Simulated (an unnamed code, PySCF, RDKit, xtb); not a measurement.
**Which structure has the formula CH3AlLiN?**

Given the formula CH3AlLiN and nothing else, which arrangement of the atoms is the most stable in the gas at 298.15 K, and what are its properties?

Plan: many cheap relaxations first (GFN2-xTB), then density-functional screening, relaxation at PBE0-D3(BJ)/def2-SVP, vibrations and a final energy. The numbers are computed, not measured.

4 further runs of the same task are left out: 4 set aside as unsound or not needed.

**1. Candidates**

A program enumerates the bonding patterns with one Lewis structure each (two rings at most, one unusual centre or charged pair), with their diastereomers. O–O, O–halogen and N–halogen bonds and N–N–N chains are not drawn. That gives 71 candidates, of which 1 could not be built in three dimensions.

c032 N[C+]1[Li-][AlH]1; c047 [Li][AlH2-][N+]#C; c049 [Li][CH2][N-][AlH+]; c062 [Li-]1[CH+][NH][AlH]1; c066 [Li][C]#[N+][AlH3-]; c083 [Li][AlH][N]=C; c097 [Li][C-]1[NH2+][AlH]1; c106 [Li][C][AlH][NH2] (triplet); c110 [Li][C](=N)[AlH2]; c118 C[N@]1[Li-][Al+]1; c121 [LiH-][N+]#[C][AlH2]; c144 [Li][CH2][NH][Al] (triplet); c149 [Li]/[C-]=[NH+]\[AlH2]; c202 [Li][C@H](N)[Al]; c204 C#[N+][Li-][AlH2]; c208 [Li]/[N]=[CH]\[AlH2]; c219 [Li][N@@H+]1[CH-][AlH]1; c251 [Li][C@H](N)[Al] (triplet); c262 [Li][NH][CH2][Al]; c268 [LiH-][Al+][N]=C; c277 [Li][C-](N)[AlH+]; c291 [Li]/[N]=[CH]/[AlH2]; c320 [Li]/[CH]=[N]\[AlH2]; c325 [Li]/[CH]=[N]/[AlH2]; c352 [Li][AlH][C-]=[NH2+]; c372 [Li][Al]([CH])[NH2] (triplet); c376 [Li][CH2][Al+][NH-]; c384 N=[C+][Li-][AlH2]; c395 [NH2][Al]1[Li-][CH+]1; c399 [Li]/[C-]=[NH+]/[AlH2]; c400 [Li]/[NH+]=[C-]/[AlH2]; c403 [Li][Al]1[CH2][NH]1; c424 [AlH2][C]1=[NH+][Li-]1; c482 [Li][NH][AlH][CH] (triplet); c516 [Li][CH2][NH][Al]; c529 [Li][Al]1[CH-][NH2+]1; c533 [Li][NH][AlH][CH]; c581 C=[N+]1[Li-][AlH]1; c586 [Li][N@]1[CH2][AlH]1; c591 [AlH2][N+]1=[CH][Li-]1; and 30 more.

Candidates are built by distance geometry, with a force field where one applies, in up to four conformers (letters a to d). 16 starts with atoms placed at random are added, to find patterns that the rules miss.

**2. Search with GFN2-xTB**

All 95 starts are relaxed the same way. One of them, c586a (enumerated, embedded by distance geometry and UFF), in full:

Contents of start.xyz:

```xyz
7
c586a
C     -1.824916    -0.495861     1.806465
Al    -0.359594     0.155827     0.742335
Li    -3.051492     1.697591     0.605633
N     -2.276970    -0.123925     0.459576
H     -2.215112     0.170257     2.557619
H     -1.912524    -1.575765     1.952871
H      1.056244     0.730895     0.327793
```

Started as:

```bash
xtb start.xyz --gfn 2 --opt
```

The program printed, cut to the lines that bear on the results:

```text
* xtb version 6.7.1
[...]
          :  # basis functions                  25          :
[...]
          :  # electrons                        16          :
[...]
          :  Hamiltonian                  GFN2-xTB          :
[...]
          :  net charge                          0          :
          :  unpaired electrons                  0          :
[...]
   *** convergence criteria satisfied after 24 iterations ***
[...]
   *** GEOMETRY OPTIMIZATION CONVERGED AFTER 16 ITERATIONS ***
[...]
   *** convergence criteria satisfied after 3 iterations ***
[...]
         ::                     SUMMARY                     ::
         :::::::::::::::::::::::::::::::::::::::::::::::::::::
         :: total energy              -7.839157866374 Eh    ::
         :: gradient norm              0.000961202952 Eh/a0 ::
         :: HOMO-LUMO gap              1.351196195087 eV    ::
         ::.................................................::
         :: SCC energy                -7.928518868673 Eh    ::
         :: -> isotropic ES            0.080016421476 Eh    ::
         :: -> anisotropic ES          0.012010209015 Eh    ::
         :: -> anisotropic XC          0.000762184991 Eh    ::
         :: -> dispersion             -0.003007072862 Eh    ::
         :: repulsion energy           0.089361002300 Eh    ::
         :: add. restraining           0.000000000000 Eh    ::
         :: total charge               0.000000000000 e     ::
         :::::::::::::::::::::::::::::::::::::::::::::::::::::
[...]
         8        2.0000           -0.2824312              -7.6853 (HOMO)
         9                         -0.2327756              -6.3341 (LUMO)
[...]
     #   Z          covCN         q      C6AA      α(0)
     1   6          3.886    -0.128    22.890     6.802
     2  13          2.615     0.298    95.660    19.985
     3   3          1.139     0.503    34.338    17.756
     4   7          2.358    -0.559    35.434     8.838
     5   1          0.924    -0.006     3.170     2.784
     6   1          0.924    -0.006     3.166     2.782
     7   1          0.884    -0.102     5.656     3.723
[...]
     #   Z sym  total        # sym  WBO       # sym  WBO       # sym  WBO
 ---------------------------------------------------------------------------
     1   6      3.867 --     6      0.947     5      0.946     2      0.938
                             4      0.909
     2  13      3.450 --     4      1.474     1      0.938     7      0.900
     3   3      0.875 --     4      0.692
     4   7      3.132 --     2      1.474     1      0.909     3      0.692
     5   1      1.000 --     1      0.946
     6   1      1.000 --     1      0.947
     7   1      0.990 --     2      0.900
 ---------------------------------------------------------------------------
[...]
molecular dipole:
                 x           y           z       tot (Debye)
 q only:       -1.346       0.381      -0.185
   full:       -1.637       0.199       0.134       4.206
molecular quadrupole (traceless):
[...]
          | TOTAL ENERGY               -7.839157866374 Eh   |
          | GRADIENT NORM               0.000961202952 Eh/α |
          | HOMO-LUMO GAP               1.351196195087 eV   |
           -------------------------------------------------
[...]
```

**3. What the search left**

95 of the 95 relaxations converged; 36 ended on a minimum already found. 59 distinct structures remain, the lowest 22 here:

```tsv
label	start	SMILES after	spin	energy (kcal/mol)	note
c626	random	[H]1[Li][C][N][AlH2]1 ‡	singlet	0.0	
c066a	drawn	[Li][C]#[N+][AlH3-]	singlet	14.4	
c121a	drawn	[LiH][N][C][AlH2] ‡	singlet	28.1	
c268a	drawn	[LiH][Al][N][CH2] ‡	singlet	28.6	
c920a	drawn and random	[Li]1[CH]2[AlH2][N]12 ‡	singlet	31.3	bonds changed
c591a	drawn	[AlH2][N]1[Li][CH]1 ‡	singlet	34.3	
c325a	drawn	[AlH2][N]1[Li][CH]1 ‡	singlet	34.8	bonds changed
c118a	drawn	[Li][N]([CH3])[Al] ‡	singlet	37.4	
c083a	drawn	[Li][AlH][N]=C	singlet	37.4	
c581a	drawn and random	[Li][N]([CH2])[AlH] ‡	singlet	39.1	
c208a	drawn	[H]1[Li][N][CH][AlH]1 ‡	singlet	43.5	bonds changed
c929a	drawn and random	[Li][N-][Al+][CH3]	singlet	48.0	
c654a	drawn	[Li][Al+][N-]C	singlet	48.4	
c039	random	[Li][NH][Al][CH2] ‡	singlet	48.7	
c746a	drawn	[Li][NH][Al][CH2] ‡	singlet	48.9	
c047a	drawn	[Li][N]([CH])[AlH2] ‡	singlet	52.7	bonds changed
c754a	drawn	[Li][NH]1[CH2][Al]1 ‡	singlet	52.9	
c685a	drawn	[Li]1[NH][CH][AlH]1 ‡	singlet	53.3	bonds changed
c931	random and drawn	[Li]1[CH][NH][AlH]1 ‡	singlet	54.1	
c592a	drawn	[Li]1[CH2][NH][Al]1 ‡	singlet	54.9	
c718a	drawn	[Li][C]1=[NH+][AlH2-]1	singlet	55.5	
c902a	drawn	[Li][Al@@H-]1[CH]=[NH+]1	singlet	55.6
```

‡ marks the bonded skeleton alone, with all bonds drawn single: no Lewis structure was assigned that passes a check against the bond lengths.

GFN2-xTB has no spin polarisation, so it can't rank spin states and is rough for open shells.

**4. Second filter: single points**

A choice of the minima (the low ones first, few conformers of a pattern, up to a cap) and the lowest that fell apart get a single point at r2SCAN-D4/def2-SVP on the tight-binding geometry, and one at HF/STO-3G for comparison. The lowest singlets are also tried as triplets at the same geometry (label ending in t). The first, c626:

Contents of input.yaml:

```yaml
crystal:
  periodic: [false, false, false]
  atoms:
    - {symbol: C, position_ang: [-1.310089, 1.940894, 0.409645]}
    - {symbol: Al, position_ang: [0.783002, 0.512930, -0.514757]}
    - {symbol: Li, position_ang: [-1.911685, 0.027272, 0.093967]}
    - {symbol: N, position_ang: [-0.179802, 2.003814, 0.116305]}
    - {symbol: H, position_ang: [-0.603118, -0.674539, -0.405507]}
    - {symbol: H, position_ang: [1.883423, 0.112569, 0.506133]}
    - {symbol: H, position_ang: [1.154238, 0.717679, -2.010756]}
basis:
  gaussian: {orbitals: def2-SVP}
total_charge: 0
hamiltonian: {xc: {name: r2SCAN}, dispersion: d4}
scf: {lower_state_search: "off"}
```

Started as:

```bash
dft run input.yaml --threads 2 --pin off --max-ram 4350MiB --events-out events.jsonl --progress --plain --runs-dir runs
```

The program printed, cut to the lines that bear on the results:

```text
Warning: RAYON_NUM_THREADS=2 ignored (pool sized by the plan → 2); use --threads N
Functional definition: r2SCAN
  name "r2SCAN"
[...]
833 factors; their error is unknown
[...]
mean field -9370.99586342 eV, -344.3777460914 hartree, gradient 2.0e-6 eV, S^2 0.000000; 0 other end points of the search recorded, 0 dependent functions left out
reference -9370.99588584 eV, -344.3777469155 hartree; 16, 16 occupied and 54, 54 virtual orbitals, 833 factors
Total energy: -9371.02670930 eV, -344.3788796567 hartree
Checks for a lower state left out: stability, starts, cluster_reference, orbital_swaps, neighbouring_geometries, increment
```

Run time: 0.99 s. Hardware: 2 threads of Arm Neoverse V2, shared host.

Relative energies in kcal/mol, each column from its lowest structure that stays in one piece:

```tsv
label	SMILES	spin	GFN2-xTB	HF/STO-3G	r2SCAN-D4/def2-SVP
c626	[H]1[Li][C][N][AlH2]1 ‡	singlet	0.0	0.0	0.0
c066a	[Li][C]#[N+][AlH3-]	singlet	14.4	25.5	2.7
c121a	[LiH][N][C][AlH2] ‡	singlet	28.1	9.8	43.9
c268a	[LiH][Al][N][CH2] ‡	singlet	28.6	46.1	58.7
c121at	[LiH][N][C][AlH2] ‡	triplet	–	–	101.3
c066at	[Li][C]#[N+][AlH3-]	triplet	–	–	114.2
c626t	[H]1[Li][C][N][AlH2]1 ‡	triplet	–	–	118.3
```

‡ marks the bonded skeleton alone, with all bonds drawn single: no Lewis structure was assigned that passes a check against the bond lengths.

**5. Relaxing the best candidates**

3 candidates are relaxed at PBE0-D3(BJ)/def2-SVP (chosen among the lowest in one piece). The first, c626:

Contents of input.yaml:

```yaml
crystal:
  periodic: [false, false, false]
  atoms:
    - {symbol: C, position_ang: [-1.310089, 1.940894, 0.409645]}
    - {symbol: Al, position_ang: [0.783002, 0.512930, -0.514757]}
    - {symbol: Li, position_ang: [-1.911685, 0.027272, 0.093967]}
    - {symbol: "N", position_ang: [-0.179802, 2.003814, 0.116305]}
    - {symbol: H, position_ang: [-0.603118, -0.674539, -0.405507]}
    - {symbol: H, position_ang: [1.883423, 0.112569, 0.506133]}
    - {symbol: H, position_ang: [1.154238, 0.717679, -2.010756]}
basis:
  gaussian:
    orbitals: def2-SVP
hamiltonian:
  xc: pbe0
  dispersion: d3bj
scf:
  lower_state_search: "off"
relax:
  f_tol: 0.003
```

Started as:

```bash
dft run input.yaml --threads 2 --pin off --max-ram 4350MiB --events-out events.jsonl --progress --plain --runs-dir runs
```

The program printed, cut to the lines that bear on the results:

```text
Warning: RAYON_NUM_THREADS=2 ignored (pool sized by the plan → 2); use --threads N
[...]
Functional definition: PBE0
  name "PBE0"
[...]
806 factors; integrals over basis functions are off by at most 4.9e-4 eV
[...]
mean field -9366.56305294 eV, -344.2148433112 hartree, gradient 5.2e-6 eV, S^2 0.000000; 0 other end points of the search recorded, 0 dependent functions left out
[...]
reference -9366.56310130 eV, -344.2148450881 hartree; 16, 16 occupied and 54, 54 virtual orbitals, 806 factors
relax step   1: F+E_penalty+E_count = -9366.68822224 eV  Δ(F+E_penalty+E_count) = +0.000e0 eV  max|allowed force component| = 1.257e0 eV/Å  Δτ_max = 0.0000 Å  (13 SCF iters, accepted)
[...]
relax step   4: F+E_penalty+E_count = -9366.92885241 eV  Δ(F+E_penalty+E_count) = -2.748e-2 eV  max|allowed force component| = 3.106e-1 eV/Å  Δτ_max = 0.0484 Å  (17 SCF iters, accepted)
[...]
relax step  12: F+E_penalty+E_count = -9367.11388357 eV  Δ(F+E_penalty+E_count) = -2.585e-5 eV  max|allowed force component| = 1.587e-3 eV/Å  Δτ_max = 0.0027 Å  (13 SCF iters, accepted)
Total energy: -9367.11394316 eV, -344.2350881532 hartree
Atom 0 at    -1.399788     2.294512     0.519549 Å, force    -0.001046     0.001587     0.000667 eV/Å
Atom 1 at     0.810489     0.384695    -0.559161 Å, force     0.000256    -0.000440    -0.000219 eV/Å
Atom 2 at    -1.780927     0.161125     0.112713 Å, force    -0.000019    -0.001268    -0.000316 eV/Å
Atom 3 at    -0.451280     1.726073     0.117073 Å, force     0.000696    -0.001248    -0.000463 eV/Å
Atom 4 at    -0.432993    -0.756582    -0.485757 Å, force    -0.000328     0.001527     0.000500 eV/Å
Atom 5 at     1.903251     0.098968     0.559675 Å, force     0.000180    -0.000059    -0.000187 eV/Å
Atom 6 at     1.167217     0.731827    -2.069062 Å, force     0.000262    -0.000099     0.000018 eV/Å
Dipole moment:    -0.871711    -0.527543     0.117126 e Å
Checks for a lower state left out: stability, starts, cluster_reference, orbital_swaps, neighbouring_geometries, increment
```

It took 12 s on 2 threads of Arm Neoverse V2, shared host.

Energy change by step (eV): 0.0000, -0.1663, -0.2132, -0.2406, -0.2710, -0.3533, -0.3994, -0.4191, -0.4211, -0.4256, -0.4256, -0.4257.

After the run. Bond lengths: C1–N4 1.177 Å, Al2–N4 1.962 Å, Li3–N4 2.054 Å, Li3–H5 1.737 Å, Al2–H6 1.590 Å, Al2–H7 1.590 Å. Angles: C1–N4–Al2 165.1°, C1–N4–Li3 81.2°, Al2–N4–Li3 84.0°, N4–Al2–H6 108.8°, N4–Al2–H7 108.8°, N4–Li3–H5 84.3°, H6–Al2–H7 123.6°. H5 bridges Al2 and Li3 (1.689 and 1.737 Å).

**6. Ranking at PBE0-D3(BJ)/def2-SVP**

```tsv
label	spin	r2SCAN-D4/def2-SVP (kcal/mol)	PBE0-D3(BJ)/def2-SVP, relaxed (kcal/mol)	time	note
c626	singlet	0.0	0.0	12 s	H-bridged
c066a	singlet	2.7	12.4	6.9 s	
c121a	singlet	43.9	45.5	6.6 s
```

c626: Bond lengths: C1–N4 1.177 Å, Al2–N4 1.962 Å, Li3–N4 2.054 Å, Li3–H5 1.737 Å, Al2–H6 1.590 Å, Al2–H7 1.590 Å. Angles: C1–N4–Al2 165.1°, C1–N4–Li3 81.2°, Al2–N4–Li3 84.0°, N4–Al2–H6 108.8°, N4–Al2–H7 108.8°, N4–Li3–H5 84.3°, H6–Al2–H7 123.6°. H5 bridges Al2 and Li3 (1.689 and 1.737 Å).

c066a: Bond lengths: C1–Li3 1.947 Å, C1–N4 1.161 Å, Al2–N4 1.994 Å, Al2–H5 1.610 Å, Al2–H6 1.610 Å, Al2–H7 1.610 Å. Angles: Li3–C1–N4 179.9°, C1–N4–Al2 180.0°, N4–Al2–H5 101.4°, N4–Al2–H6 101.5°, N4–Al2–H7 101.5°, H5–Al2–H6 116.2°, H5–Al2–H7 116.2°, H6–Al2–H7 116.2°.

c121a: Bond lengths: C1–Al2 1.976 Å, C1–N4 1.158 Å, Li3–N4 2.012 Å, Li3–H5 1.626 Å, Al2–H6 1.571 Å, Al2–H7 1.571 Å. Angles: Al2–C1–N4 180.0°, C1–N4–Li3 179.9°, C1–Al2–H6 115.0°, C1–Al2–H7 115.0°, N4–Li3–H5 179.8°, H6–Al2–H7 129.9°.

**7. Harmonic analysis of the finalists**

The lowest few in one piece go on as finalists. Harmonic vibrations at PBE0-D3(BJ)/def2-SVP test each finalist and give the zero-point energy and the thermal terms. The first, c626:

Contents of input.yaml:

```yaml
crystal:
  periodic: [false, false, false]
  atoms:
    - symbol: C
      position_ang: [-1.399788, 2.294512, 0.519549]
    - symbol: Al
      position_ang: [0.810489, 0.384695, -0.559161]
    - symbol: Li
      position_ang: [-1.780927, 0.161125, 0.112713]
    - symbol: N
      position_ang: [-0.451280, 1.726073, 0.117073]
    - symbol: H
      position_ang: [-0.432993, -0.756582, -0.485757]
    - symbol: H
      position_ang: [1.903251, 0.098968, 0.559675]
    - symbol: H
      position_ang: [1.167217, 0.731827, -2.069062]
basis:
  gaussian:
    orbitals: def2-SVP
hamiltonian:
  xc: pbe0
  dispersion: d3bj
phonons: {}
scf:
  lower_state_search: off
```

Started as:

```bash
dft run input.yaml --threads 2 --pin off --max-ram 4350MiB --events-out events.jsonl --progress --plain --runs-dir runs
```

The program printed, cut to the lines that bear on the results:

```text
Warning: RAYON_NUM_THREADS=2 ignored (pool sized by the plan → 2); use --threads N
[... 2 set-up lines as earlier in the session ...]
[...]
804 factors; integrals over basis functions are off by at most 3.5e-4 eV
[...]
mean field -9366.99417243 eV, -344.2306866600 hartree, gradient 3.5e-6 eV, S^2 0.000000; 0 other end points of the search recorded, 0 dependent functions left out
[...]
reference -9366.99423200 eV, -344.2306888494 hartree; 16, 16 occupied and 54, 54 virtual orbitals, 804 factors
[...]
804 factors; integrals over basis functions are off by at most 3.5e-4 eV
[...]
mean field -9366.99392471 eV, -344.2306775565 hartree, gradient 9.3e-7 eV, S^2 0.000000; 0 other end points of the search recorded, 0 dependent functions left out
[...]
reference -9366.99398425 eV, -344.2306797446 hartree; 16, 16 occupied and 54, 54 virtual orbitals, 804 factors
[...]
804 factors; integrals over basis functions are off by at most 3.5e-4 eV
[...]
Total energy: -9367.11394910 eV, -344.2350883715 hartree
Atom 0 at    -1.399788     2.294512     0.519549 Å, force    -0.001010     0.001628     0.000664 eV/Å
Atom 1 at     0.810489     0.384695    -0.559161 Å, force     0.000007    -0.000349    -0.000126 eV/Å
Atom 2 at    -1.780927     0.161125     0.112713 Å, force    -0.000276    -0.001246    -0.000249 eV/Å
Atom 3 at    -0.451280     1.726073     0.117073 Å, force     0.000868    -0.001438    -0.000547 eV/Å
Atom 4 at    -0.432993    -0.756582    -0.485757 Å, force    -0.000037     0.001575     0.000434 eV/Å
Atom 5 at     1.903251     0.098968     0.559675 Å, force     0.000185    -0.000061    -0.000201 eV/Å
Atom 6 at     1.167217     0.731827    -2.069062 Å, force     0.000264    -0.000110     0.000025 eV/Å
Dipole moment:    -0.871709    -0.527543     0.117125 e Å
Vibrations: 191.52 206.72 211.20 385.28 410.37 490.94 518.61 648.92 749.31 774.73 1134.74 1570.92 1930.44 1930.96 2198.38 cm⁻¹, zero-point energy 0.827783 eV
Checks for a lower state left out: stability, starts, cluster_reference, orbital_swaps, neighbouring_geometries, increment
```

It took 27 s on 2 threads of Arm Neoverse V2, shared host.

**8. Zero-point energy and free-energy terms**

At 298.15 K and 1 atm, ideal gas, rigid rotor and harmonic oscillator:

```tsv
label	SMILES	spin	point group	lowest mode (cm⁻¹)	zero-point (kcal/mol)	G − E (kcal/mol)
c626	[H]1[AlH2][N]2[C][Li]12 ‡	singlet	Cs	192	19.1	1.6
c066a	[Li][C]#[N+][AlH3-]	singlet	C3v	84	18.5	1.0
c121a	[LiH][N][C][AlH2] ‡	singlet	C2v	52	16.6	-2.1
```

‡ marks the bonded skeleton alone, with all bonds drawn single: no Lewis structure was assigned that passes a check against the bond lengths.

**9. Last filter: a higher level**

Each finalist gets a single point at CCSD(T)/def2-TZVPP.

c626, CCSD(T)/def2-TZVPP:

Contents of input.yaml:

```yaml
crystal:
  periodic: [false, false, false]
  atoms:
    - {symbol: C, position_ang: [-1.399788, 2.294512, 0.519549]}
    - {symbol: Al, position_ang: [0.810489, 0.384695, -0.559161]}
    - {symbol: Li, position_ang: [-1.780927, 0.161125, 0.112713]}
    - {symbol: "N", position_ang: [-0.451280, 1.726073, 0.117073]}
    - {symbol: H, position_ang: [-0.432993, -0.756582, -0.485757]}
    - {symbol: H, position_ang: [1.903251, 0.098968, 0.559675]}
    - {symbol: H, position_ang: [1.167217, 0.731827, -2.069062]}
basis:
  gaussian: {orbitals: def2-TZVPP}
correlation: {method: ccsd_t, frozen_orbitals: {H: 0, C: 1, Li: 0, "N": 1, Al: 5}}
```

Started as:

```bash
dft run input.yaml --threads 2 --pin off --max-ram 4350MiB --events-out events.jsonl --progress --plain --runs-dir runs
```

The program printed, cut to the lines that bear on the results:

```text
Warning: RAYON_NUM_THREADS=2 ignored (pool sized by the plan → 2); use --threads N
Functional definition: HF
  name "HF"
[...]
1015 factors; integrals over basis functions are off by at most 1.3e-3 eV
[...]
mean field -9347.76929503 eV, -343.5241854466 hartree, gradient 2.7e-6 eV, S^2 0.000000; 0 other end points of the search recorded, 0 dependent functions left out
7 core orbitals not correlated: weight in the atoms' cores, before any rotation towards them, 1.000 or more for the frozen orbitals, at most 0.000 for the correlated occupied ones
reference -9347.76929503 eV, -343.5241854466 hartree; 9, 9 occupied and 149, 149 virtual orbitals, 1015 factors
second order -12.80826266 eV of doubles, -0.00000000 eV of singles
cycle   1  -13.07783316 eV  change   -2.7e-1 eV  update   9.8e-2
[...]
cycle  10  -13.63627226 eV  change    1.7e-5 eV  update   1.1e-5
perturbative correction -0.57339738 eV, -0.0210719651 hartree
Total energy: -9361.97896467 eV, -344.0463811744 hartree
```

Wall time 16 s (2 threads of Arm Neoverse V2, shared host); peak memory 1.3 GiB.

**10. c066a at CCSD(T)/def2-TZVPP**

Contents of input.yaml:

```yaml
crystal:
  periodic: [false, false, false]
  atoms:
    - {symbol: C, position_ang: [-1.409610, 1.207847, 2.630165]}
    - {symbol: Al, position_ang: [-1.601690, -0.733753, 0.150683]}
    - {symbol: Li, position_ang: [-1.288904, 2.407109, 4.159366]}
    - {symbol: N, position_ang: [-1.480488, 0.493299, 1.717498]}
    - {symbol: H, position_ang: [-3.138725, -1.207086, 0.234007]}
    - {symbol: H, position_ang: [-1.228914, 0.257900, -1.062247]}
    - {symbol: H, position_ang: [-0.496109, -1.842699, 0.526733]}
basis:
  gaussian:
    orbitals: def2-TZVPP
correlation:
  method: ccsd_t
  frozen_orbitals: {H: 0, C: 1, Li: 0, "N": 1, Al: 5}
```

Started as:

```bash
dft run input.yaml --threads 2 --pin off --max-ram 4350MiB --events-out events.jsonl --progress --plain --runs-dir runs
```

The program printed, cut to the lines that bear on the results:

```text
Warning: RAYON_NUM_THREADS=2 ignored (pool sized by the plan → 2); use --threads N
[... 2 set-up lines as earlier in the session ...]
[...]
1015 factors; integrals over basis functions are off by at most 1.3e-3 eV
[...]
mean field -9347.14619980 eV, -343.5012871195 hartree, gradient 2.5e-6 eV, S^2 0.000000; 0 other end points of the search recorded, 0 dependent functions left out
7 core orbitals not correlated: weight in the atoms' cores, before any rotation towards them, 1.000 or more for the frozen orbitals, at most 0.000 for the correlated occupied ones
reference -9347.14619980 eV, -343.5012871195 hartree; 9, 9 occupied and 149, 149 virtual orbitals, 1015 factors
second order -12.90343713 eV of doubles, -0.00000000 eV of singles
cycle   1  -13.10222529 eV  change   -2.0e-1 eV  update   9.9e-2
[...]
cycle  10  -13.67883650 eV  change    3.1e-6 eV  update   1.2e-5
perturbative correction -0.57240498 eV, -0.0210354949 hartree
Total energy: -9361.39744128 eV, -344.0250105840 hartree
```

Wall time 15 s (2 threads of Arm Neoverse V2, shared host); peak memory 1.3 GiB.

(Continued in part 2 of 2.)
